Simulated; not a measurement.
**Ac2Te (antifluorite): a single-point run**

Wanted: a converged single-point run for Ac2Te (antifluorite), and a check of what comes out. The structure is shown as the input types it.

Program: an electronic-structure code. Level of theory: Kohn-Sham DFT, with the functional, basis and potentials that each input names (as first typed). These are calculated values, not measurements.

1 further run of the same task is left out (set aside as unsound or not needed).

### Step 1. The structure to begin with

Symmetry: Fm-3m, No. 225, cubic system. The conventional cell has a = 7.771 Å, b = 7.771 Å, c = 7.771 Å, α = 90.00°, β = 90.00°, γ = 90.00°. Ac (site symmetry -43m) is surrounded by 4 Te at 3.36 Å. Te (site symmetry m-3m) is surrounded by 8 Ac at 3.36 Å.

Coordinates:

```
Ac Te
1.0
     0.00000    3.88549    3.88549
     3.88549    0.00000    3.88549
     3.88549    3.88549    0.00000
Ac Te
2 1
Direct
  0.25000 0.25000 0.25000
  0.75000 0.75000 0.75000
  0.00000 0.00000 0.00000
```

### Step 2. The calculation

Input file input.yaml:

```yaml
crystal:
  lattice:
    - [0.0, 3.885493908, 3.885493908]
    - [3.885493908, 0.0, 3.885493908]
    - [3.885493908, 3.885493908, 0.0]
  atoms:
    - { symbol: Ac, position: [0.25, 0.25, 0.25] }
    - { symbol: Ac, position: [0.75, 0.75, 0.75] }
    - { symbol: Te, position: [0.0, 0.0, 0.0] }
basis:
  ecutwfc: 600
  ecutrho_ratio: 5
kpoints:
  mp_grid: { grid: [8, 8, 8] }
hamiltonian:
  xc: pbesol
  hubbard: { sites: [{ species: Ac, l: f, u_eff: 40.0 }] }
scf:
  occupations: { method: gaussian, width: 0.05 }
  max_iter: 50
output:
  forces: true
  stress: true
```

Launch:

```
$ dft run input.yaml --threads 4 --pin off --max-ram 4096MiB --backend cpu --events-out ev --progress --plain --runs-dir out
```

**Question.** How will this run end, and is anything wrong with its input?

The run converged and reported no error, with warnings (filled band counts differ across k points). Convergence says nothing about whether the input makes sense.

The suspect setting: hamiltonian.hubbard.sites is [{species: Ac, l: f, u_eff: 40.0}]. The U is far outside the few eV that correlated shells need; it reshapes the shell's occupations.

To check: delete hamiltonian.hubbard.sites.

Of two timed runs behind this (inputs of 3 atoms), the shorter took 4 s of wall time and the longer 4.9 s, on 4 threads of Arm Neoverse V1. Of these: PBEsol single point, 4 s. The hosts were shared, so the times are rough. The program was a development build.
